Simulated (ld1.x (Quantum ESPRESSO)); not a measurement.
# Pseudopotential generation for Tm: PAW, PBE

Task: generate the file, and judge it by its errors in other configurations, its logarithmic derivatives, its ghosts and its cutoff.

Program: ld1.x (Quantum ESPRESSO) 7.5. Reference atom: PBE, scalar-relativistic, spherical and spin-unpolarised. All values are calculated.

## Step 1: Starting point

Typed settings, in words:

| Item | Value |
| --- | --- |
| element | thulium (Tm, Z = 69) |
| type | PAW |
| frozen core | [Kr] 4d10 |
| valence charge | 23 |
| reference configuration | 4f13 5s2 5p6 5d0 6s2 6p0 |
| partial waves | 5s (bound): rcut 1.85, rcutus 2.05 bohr; 6s (bound): rcut 1.85, rcutus 2.05 bohr; 5p (bound): rcut 1.95, rcutus 2.45 bohr; 6p (bound, empty): rcut 1.95, rcutus 2.45 bohr; 5d (bound, empty): rcut 2.85, rcutus 3.05 bohr; 5d channel at 0.3 Ry: rcut 2.85, rcutus 3.05 bohr; 4f (bound): rcut 1.00, rcutus 1.10 bohr; 4f channel at 0.2 Ry: rcut 1.00, rcutus 1.10 bohr |
| local potential | all-electron potential smoothed inside 1.25 bohr (lloc = -2) |
| core correction | Bessel-smoothed model core, default radius (core density twice the valence density) |
| augmentation charge | PSQ, inside the norm-conserving radii |

An earlier all-electron run gives the scale for the radii.

All-electron outer shells of the reference configuration (PBE, scalar-relativistic, ld1.x):

| shell | level (eV) | outermost node (bohr) | outermost maximum (bohr) |
| --- | --- | --- | --- |
| 4p | -326.31 | 0.26 | 0.49 |
| 4d | -171.61 | 0.24 | 0.50 |
| 5s | -53.37 | 0.59 | 1.10 |
| 5p | -26.90 | 0.63 | 1.26 |
| 6s | -3.87 | 1.49 | 3.33 |
| 4f | -3.09 | – | 0.50 |
| 6p | -1.12 | 1.84 | 4.67 |
| 5d | -0.79 | 0.72 | 2.12 |

## Step 2: The generation run

Input file Tm.in:

```
 &input
   title='Tm', zed=69., rel=1, dft='PBE', iswitch=3,
   config='[Xe] 4f13 5d0 6s2 6p0',
   nld=4, rlderiv=3.30, eminld=-6.0, emaxld=5.0, deld=0.02
 /
 &inputp
   pseudotype=3, lpaw=.true., tm=.true., lloc=-2, rcloc=1.25,
   nlcc=.true., new_core_ps=.true.,
   which_augfun='PSQ', rmatch_augfun_nc=.true.,
   file_pseudopw='Tm.UPF', file_wfcaegen='ae.wfc', file_wfcncgen='nc.wfc', file_beta='beta', file_chi='chi', file_wfcusgen='us.wfc'
 /
8
5S  1  0   2.00   0.00  1.85  2.05  0.0
6S  2  0   2.00   0.00  1.85  2.05  0.0
5P  2  1   6.00   0.00  1.95  2.45  0.0
6P  3  1   0.00   0.00  1.95  2.45  0.0
5D  3  2   0.00   0.00  2.85  3.05  0.0
5D  3  2   0.00   0.30  2.85  3.05  0.0
4F  4  3  13.00   0.00  1.00  1.10  0.0
4F  4  3   0.00   0.20  1.00  1.10  0.0
 &test
   configts(1)='4f13 5s2 5p6 5d0 6s2 6p0'
 /
```

Run with:

```sh
$ ld1.x < Tm.in > Tm.out
```

The output, Tm.out (without the banner and most projector matrices):

```text
     Program LD1 v.7.5
     --------------------------- All-electron run ----------------------------

     Tm
     scalar relativistic calculation

     atomic number is 69.00
     dft =PBE   lsd =0 sic =0 latt =0  beta=0.20 tr2=1.0E-14
     Exchange-correlation= PBE
                           (   1   4   3   4   0   0   0)
     mesh =1269 r(mesh) = 101.07810 a.u. xmin = -7.00 dx = 0.01250
     1 Ry =  13.60569312 eV, c = 137.03599908

     n l     nl                  e(Ry)          e(Ha)          e(eV)
     1 0     1S 1( 2.00)     -4357.8710     -2178.9355    -59291.8555
     2 0     2S 1( 2.00)      -735.2324      -367.6162    -10003.3462
     2 1     2P 1( 6.00)      -649.0993      -324.5496     -8831.4458
     3 0     3S 1( 2.00)      -165.2394       -82.6197     -2248.1968
     3 1     3P 1( 6.00)      -139.1623       -69.5812     -1893.3997
     4 0     4S 1( 2.00)       -32.5497       -16.2749      -442.8614
     4 1     4P 1( 6.00)       -23.9831       -11.9915      -326.3060
     3 2     3D 1(10.00)      -106.9927       -53.4964     -1455.7104
     5 0     5S 1( 2.00)        -3.9229        -1.9615       -53.3744
     5 1     5P 1( 6.00)        -1.9771        -0.9886       -26.9003
     4 2     4D 1(10.00)       -12.6128        -6.3064      -171.6056
     4 3     4F 1(13.00)        -0.2272        -0.1136        -3.0906
     5 2     5D 1( 0.00)        -0.0579        -0.0290        -0.7884
     6 0     6S 1( 2.00)        -0.2847        -0.1424        -3.8741
     6 1     6P 1( 0.00)        -0.0823        -0.0411        -1.1196

     final scf error:  8.8E-15 reached in  29 iterations

     Etot =  -27134.947358 Ry,  -13567.473679 Ha, -369189.766667 eV

     Ekin =   29498.065845 Ry,   14749.032923 Ha,  401341.631609 eV
     Encl =  -66698.679213 Ry,  -33349.339606 Ha, -907481.761078 eV
     Eh   =   10635.946522 Ry,    5317.973261 Ha,  144709.424448 eV
     Exc  =    -570.280512 Ry,    -285.140256 Ha,   -7759.061647 eV

     normalization and overlap integrals

     s(1S/1S) =  1.000000  <r> =   0.0200  <r2> =    0.0005  r(max) =   0.0126
     s(2S/2S) =  1.000000  <r> =   0.0849  <r2> =    0.0085  r(max) =   0.0718
     s(2P/2P) =  1.000000  <r> =   0.0754  <r2> =    0.0069  r(max) =   0.0588
     s(3S/3S) =  1.000000  <r> =   0.2209  <r2> =    0.0558  r(max) =   0.2026
     s(3P/3P) =  1.000000  <r> =   0.2203  <r2> =    0.0562  r(max) =   0.2001
     s(4S/4S) =  1.000000  <r> =   0.4978  <r2> =    0.2798  r(max) =   0.4623
     s(4P/4P) =  1.000000  <r> =   0.5284  <r2> =    0.3178  r(max) =   0.4860
     s(3D/3D) =  1.000000  <r> =   0.1999  <r2> =    0.0469  r(max) =   0.1638
     s(5S/5S) =  1.000000  <r> =   1.2303  <r2> =    1.7071  r(max) =   1.0952
     s(5P/5P) =  1.000000  <r> =   1.4735  <r2> =    2.4818  r(max) =   1.2566
     s(4D/4D) =  1.000000  <r> =   0.5716  <r2> =    0.3795  r(max) =   0.4983
     s(4F/4F) =  1.000001  <r> =   0.8112  <r2> =    0.9293  r(max) =   0.4983
     s(5D/5D) =  1.000000  <r> =   3.7898  <r2> =   19.1453  r(max) =   2.1242
     s(6S/6S) =  1.000000  <r> =   3.9716  <r2> =   18.0393  r(max) =   3.3314
     s(6P/6P) =  1.000000  <r> =   5.8760  <r2> =   40.1292  r(max) =   4.6688

     ------------------------ End of All-electron run ------------------------

     --------------------- Generating PAW atomic setup --------------------

      Generating local potential from pseudized AE potential:
      Matching radius rcloc =   1.2500
      Enforcing V''(0)=0 (lloc=-2)

      Local pseudo, rcloc= 1.241 Estimated cut-off energy=    20.57 Ry

      Computing core charge for nlcc:

       r > 0.64 : true rho core
      Core charge pseudized with two Bessel functions
      Integrated core pseudo-charge :  27.01
      Wfc-us  5S rcutus= 2.046  Estimated cut-off energy=    13.24 Ry
      Wfc-us  6S rcutus= 2.046  Estimated cut-off energy=    26.77 Ry
      Wfc-us  5P rcutus= 2.437  Estimated cut-off energy=    14.41 Ry
      Wfc-us  6P rcutus= 2.437  Estimated cut-off energy=    26.81 Ry
      Wfc-us  5D rcutus= 3.052  Estimated cut-off energy=    12.08 Ry
      Wfc-us  5D rcutus= 3.052  Estimated cut-off energy=    13.88 Ry
      Wfc-us  4F rcutus= 1.095  Estimated cut-off energy=   131.80 Ry
      Wfc-us  4F rcutus= 1.095  Estimated cut-off energy=   135.65 Ry

     Required augmentation: PSQ   radius:    3.050000

     Q pseudized with Bessel functions
     Expected ecutrho=     637.3190 due to l1=  3   l2=  3

     Estimated PAW energy = -946.593023 Ryd

     The PAW screened D coefficients
     8.31613     4.32786     0.00000     0.00000     0.00000     0.00000
     0.00000     0.00000
     4.32786     1.97002     0.00000     0.00000     0.00000     0.00000
     0.00000     0.00000
     0.00000     0.00000     0.44782     0.92585     0.00000     0.00000
     0.00000     0.00000
     0.00000     0.00000     0.92585     0.46168     0.00000     0.00000
     0.00000     0.00000
     0.00000     0.00000     0.00000     0.00000     0.00158     0.01758
     0.00000     0.00000
     0.00000     0.00000     0.00000     0.00000     0.01758     0.03209
     0.00000     0.00000
     0.00000     0.00000     0.00000     0.00000     0.00000     0.00000
    -5.09031    -2.79200
     0.00000     0.00000     0.00000     0.00000     0.00000     0.00000
    -2.79200    -1.52866

     The PAW descreened D coefficients (US)
     3.30929     0.52038     0.00000     0.00000     0.00000     0.00000
     0.00000     0.00000
     0.52038     0.08077     0.00000     0.00000     0.00000     0.00000
     0.00000     0.00000
     0.00000     0.00000     2.36123     0.17302     0.00000     0.00000
     0.00000     0.00000
     0.00000     0.00000     0.17302   -10.86178     0.00000     0.00000
     0.00000     0.00000
     0.00000     0.00000     0.00000     0.00000     1.40000     1.19570
     0.00000     0.00000
     0.00000     0.00000     0.00000     0.00000     1.19570     0.99693
     0.00000     0.00000
     0.00000     0.00000     0.00000     0.00000     0.00000     0.00000
     6.24132     4.84761
     0.00000     0.00000     0.00000     0.00000     0.00000     0.00000
     4.84761     0.78623

     ------------------- End of pseudopotential generation -------------------

     [... the all-electron block is printed once more ...]


     Computing logarithmic derivative in   3.31071
     Computing logarithmic derivative in   3.31071
     Computing the partial wave expansion
     R is outside the sphere for l=    0 j= 0.00
     R is outside the sphere for l=    0 j= 0.00
     R is outside the sphere for l=    1 j= 0.00
     R is outside the sphere for l=    1 j= 0.00
     R is outside the sphere for l=    2 j= 0.00
     R is outside the sphere for l=    2 j= 0.00
     R is outside the sphere for l=    3 j= 0.00
     R is outside the sphere for l=    3 j= 0.00

     ---------------------- Testing the pseudopotential ----------------------

     Tm
     scalar relativistic calculation

     atomic number is 69.00   valence charge is 23.00
     dft = SLA  PW   PBX  PBC   lsd =0 sic =0 latt =0  beta=0.20 tr2=1.0E-14
     mesh =1269 r(mesh) = 101.07810 xmin = -7.00 dx = 0.01250

     n l     nl             e AE (Ry)        e PS (Ry)    De AE-PS (Ry)
     4 3     4F   1(13.00)       -0.22716       -0.22743        0.00028
     1 0     5S   1( 2.00)       -3.92295       -3.92317        0.00022
     2 1     5P   1( 6.00)       -1.97713       -1.97733        0.00020
     3 2     5D   1( 0.00)       -0.05795       -0.05805        0.00010
     2 0     6S   1( 2.00)       -0.28474       -0.28482        0.00008
     3 1     6P   1( 0.00)       -0.08229       -0.08234        0.00005

     eps = 5.7E-15  iter = 15

     Etot =  -27134.947358 Ry,  -13567.473679 Ha, -369189.766667 eV
     Etotps =  -946.593001 Ry,    -473.296500 Ha,  -12879.053880 eV

     Ekin =     801.439452 Ry,     400.719726 Ha,   10904.139244 eV
     Encl =   -1602.039739 Ry,    -801.019870 Ha,  -21796.861066 eV
     Ehrt =     424.287314 Ry,     212.143657 Ha,    5772.722995 eV
     Ecxc =    -570.280028 Ry,    -285.140014 Ha,   -7759.055053 eV
     (Ecc =    -113.434505 Ry,     -56.717252 Ha,   -1543.355062 eV)

     ---------------------- End of pseudopotential test ----------------------
```

Wall time 2.4 s (1 thread of Neoverse-V1, shared host). (Generation and the later configuration tests together.)

Partial waves on a coarse radial grid (AE all-electron, PS pseudo):

```tsv
r (bohr)	6p AE	6p PS
0.152	-0.0637	-0.0217
0.305	0.0514	-0.0820
0.458	0.0893	-0.1668
0.610	0.0097	-0.2556
0.762	-0.0832	-0.3292
0.915	-0.1452	-0.3721
1.068	-0.1699	-0.3756
1.220	-0.1645	-0.3409
1.372	-0.1384	-0.2765
1.525	-0.0991	-0.1947
1.678	-0.0527	-0.1091
1.830	-0.0036	-0.0306
1.982	0.0457	0.0363
2.135	0.0938	0.0920
2.288	0.1394	0.1394
2.440	0.1817	0.1817
2.592	0.2206	0.2206
2.745	0.2563	0.2563
2.898	0.2886	0.2886
3.050	0.3175	0.3175
3.202	0.3431	0.3431
3.355	0.3657	0.3657
3.508	0.3853	0.3853
3.660	0.4018	0.4018
3.812	0.4156	0.4156
3.965	0.4267	0.4267
```

## Step 3: Transferability test

Input file Tm.test.in:

```
 &input
   title='Tm', zed=69., rel=1, dft='PBE', iswitch=2,
   config='[Xe] 4f13 5d0 6s2 6p0'
 /
 &test
   file_pseudo='Tm.UPF', nconf=8,
   configts(1)='4f13 5s2 5p6 5d0 6s2 6p0',
   configts(2)='4f13 5s2 5p6 5d0 6s1 6p0',
   configts(3)='4f13 5s2 5p6 5d0 6s0 6p0',
   configts(4)='4f12 5s2 5p6 5d0 6s0 6p0',
   configts(5)='4f13 5s2 5p6 5d1 6s1 6p0',
   configts(6)='4f13 5s1 5p6 5d0 6s2 6p0',
   configts(7)='4f13 5s2 5p6 5d0 6s1 6p1',
   configts(8)='4f12 5s2 5p6 5d1 6s2 6p0'
 /
```

Run with:

```sh
$ ld1.x < Tm.test.in > Tm.test.out
```

Tm.test.out, the pseudopotential blocks:

```text
     ---------------------- Testing the pseudopotential ----------------------

     Tm
     scalar relativistic calculation

     atomic number is 69.00   valence charge is 23.00
     dft =SLA  PW   PBX  PBC   lsd =0 sic =0 latt =0  beta=0.20 tr2=1.0E-14
     mesh =1269 r(mesh) = 101.07810 xmin = -7.00 dx = 0.01250

     n l     nl             e AE (Ry)        e PS (Ry)    De AE-PS (Ry)
     4 3     4F   1(13.00)       -0.22716       -0.22743        0.00028
     1 0     5S   1( 2.00)       -3.92295       -3.92316        0.00022
     2 1     5P   1( 6.00)       -1.97713       -1.97733        0.00020
     3 2     5D   1( 0.00)       -0.05795       -0.05805        0.00010
     2 0     6S   1( 2.00)       -0.28474       -0.28482        0.00008
     3 1     6P   1( 0.00)       -0.08229       -0.08234        0.00005

     eps = 8.5E-15  iter = 14

     Etot =  -27134.947358 Ry,  -13567.473679 Ha, -369189.766667 eV
     Etotps =  -946.592993 Ry,    -473.296497 Ha,  -12879.053779 eV

     Ekin =     801.439462 Ry,     400.719731 Ha,   10904.139373 eV
     Encl =   -1602.039740 Ry,    -801.019870 Ha,  -21796.861070 eV
     Ehrt =     424.287313 Ry,     212.143656 Ha,    5772.722972 eV
     Ecxc =    -570.280028 Ry,    -285.140014 Ha,   -7759.055053 eV
     (Ecc =    -113.434505 Ry,     -56.717252 Ha,   -1543.355062 eV)

     ---------------------- End of pseudopotential test ----------------------

     ---------------------- Testing the pseudopotential ----------------------

     Tm
     [...]
     n l     nl             e AE (Ry)        e PS (Ry)    De AE-PS (Ry)
     4 3     4F   1(13.00)       -0.71642       -0.71592       -0.00050
     1 0     5S   1( 2.00)       -4.41771       -4.41821        0.00050
     2 1     5P   1( 6.00)       -2.47088       -2.47135        0.00046
     3 2     5D   1( 0.00)       -0.48238       -0.48239        0.00001
     2 0     6S   1( 1.00)       -0.67366       -0.67371        0.00005
     3 1     6P   1( 0.00)       -0.40459       -0.40549        0.00090

     eps = 3.2E-15  iter = 22

     Etot =  -27134.472786 Ry,  -13567.236393 Ha, -369183.309784 eV
     Etotps =  -946.118199 Ry,    -473.059100 Ha,  -12872.593880 eV
     dEtot_ae =       0.474572 Ry
     dEtot_ps =       0.474794 Ry,   Delta E=      -0.000222 Ry

     [...]
     ---------------------- End of pseudopotential test ----------------------

     ---------------------- Testing the pseudopotential ----------------------

     Tm
     [...]
     n l     nl             e AE (Ry)        e PS (Ry)    De AE-PS (Ry)
     4 3     4F   1(13.00)       -1.29020       -1.28828       -0.00192
     1 0     5S   1( 2.00)       -4.99841       -4.99922        0.00080
     2 1     5P   1( 6.00)       -3.04736       -3.04817        0.00081
     3 2     5D   1( 0.00)       -0.98717       -0.98716       -0.00002
     2 0     6S   1( 0.00)       -1.10751       -1.10771        0.00020
     3 1     6P   1( 0.00)       -0.76244       -0.76654        0.00410

     eps = 1.3E-15  iter = 21

     Etot =  -27133.583487 Ry,  -13566.791744 Ha, -369171.210254 eV
     Etotps =  -945.228413 Ry,    -472.614206 Ha,  -12860.487716 eV
     dEtot_ae =       1.363871 Ry
     dEtot_ps =       1.364580 Ry,   Delta E=      -0.000709 Ry

     [...]
     ---------------------- End of pseudopotential test ----------------------
```

5 tests gave no usable energy difference (4f12 5s2 5p6 5d0 6s0 6p0; 4f13 5s2 5p6 5d1 6s1 6p0; 4f13 5s1 5p6 5d0 6s2 6p0; 4f13 5s2 5p6 5d0 6s1 6p1; others); the test run stopped with "negative rho".

Energies count from the reference configuration 4f13 5s2 5p6 5d0 6s2 6p0; the error is all-electron less pseudo.

| valence configuration | charge | ΔE all-electron (eV) | error AE − PS (meV) |
| --- | --- | --- | --- |
| 4f13 5s2 5p6 5d0 6s1 6p0 | +1 | 6.457 | -3.0 |
| 4f13 5s2 5p6 5d0 6s0 6p0 | +2 | 18.556 | -9.6 |

## Step 4: Scattering by logarithmic derivatives

Taken from the files of the generation run. The phase is arctan(r·u′/u) with u = r·R, unwrapped, with energies in Ry. A pole is an energy at which the radial function vanishes at the test radius. The pseudo phase is shifted by a multiple of π to meet the all-electron one at the reference energy. Levels narrower than the energy grid can be missing from the poles. Left out: p, where the overlap operator is not positive , so their phases aren't trusted. The last column is the largest difference on the grid between −1 and +1 Ry.

```tsv
channel	radius (bohr)	reference (Ry)	poles AE	poles PS	window around the reference with phases within 0.05 rad (Ry)	largest difference near zero (rad)
s	3.31	-0.28	-3.91, 1.23	-3.91, 1.22, 4.76	below 3.1	0.000
d	3.31	-0.06	0.46, 4.33	0.46, 4.22	the whole range	0.001
f	3.31	-0.23	-0.21, 2.83	-0.21, 2.83	the whole range	0.001
```

Phases (rad) along the scan:

```tsv
E (Ry)	d AE	d PS	s AE	s PS
-6.00	1.447	1.447	1.440	1.440
-5.48	1.441	1.441	1.432	1.433
-4.96	1.435	1.435	1.424	1.424
-4.44	1.427	1.427	1.412	1.412
-3.92	1.417	1.417	-1.507	-1.512
-3.40	1.406	1.406	-1.748	-1.748
-2.88	1.391	1.391	-1.770	-1.770
-2.36	1.371	1.371	-1.800	-1.800
-1.84	1.343	1.343	-1.844	-1.844
-1.32	1.297	1.297	-1.926	-1.926
-0.80	1.198	1.198	-2.132	-2.132
-0.28	0.735	0.735	-3.116	-3.116
0.24	-1.397	-1.397	-4.356	-4.356
0.76	-1.698	-1.698	-4.615	-4.616
1.28	-1.889	-1.890	-4.721	-4.722
1.80	-2.387	-2.401	-4.793	-4.795
2.32	-3.977	-4.007	-4.867	-4.873
2.84	-4.457	-4.470	-4.979	-5.002
3.36	-4.598	-4.607	-5.268	-5.450
3.88	-4.669	-4.678	-6.590	-7.260
4.40	-4.718	-4.729	-7.466	-7.710
4.92	-4.761	-4.777	-7.662	-7.936
```

## Step 5: Plane-wave convergence, by spherical Bessel functions

This step uses the generator's waves and projectors in a separate script. Basis: spherical Bessel functions vanishing at 20 bohr, q² up to the cutoff; potential fixed at the reference.

No cutoffs are read. The overlap operator is not positive in p (lowest eigenvalue -0.207), so the test is not defined there. The ghost test is not conclusive.

## Step 6: Results

| quantity | value |
| --- | --- |
| cutoffs | not determined |
| bound ghosts | not determined |
| largest test error (AE − PS) | -9.6 meV, for 4f13 5s2 5p6 5d0 6s0 6p0 (5 tests unsolved) |
| largest phase difference near zero energy, channels read | 0.001 rad |
| lowest eigenvalue of the overlap (Bessel basis) | -0.207 (p) |
| density cutoff estimated by the generator | 637 Ry |

**Reading.** The overlap operator is not positive definite in p, so a plane-wave run would break down once the basis is large enough. By total energies transferability is good where solved: the largest error is 9.6 meV on 18.6 eV, for 4f13 5s2 5p6 5d0 6s0 6p0. The test run broke off, so later configurations gave nothing; the verdict rests on few tests. No cutoffs are read. Ghosts could not be judged. Near zero energy the phases of the channels with partial waves that could be evaluated agree within 0.001 rad. All of this concerns the isolated atom, not yet a solid.
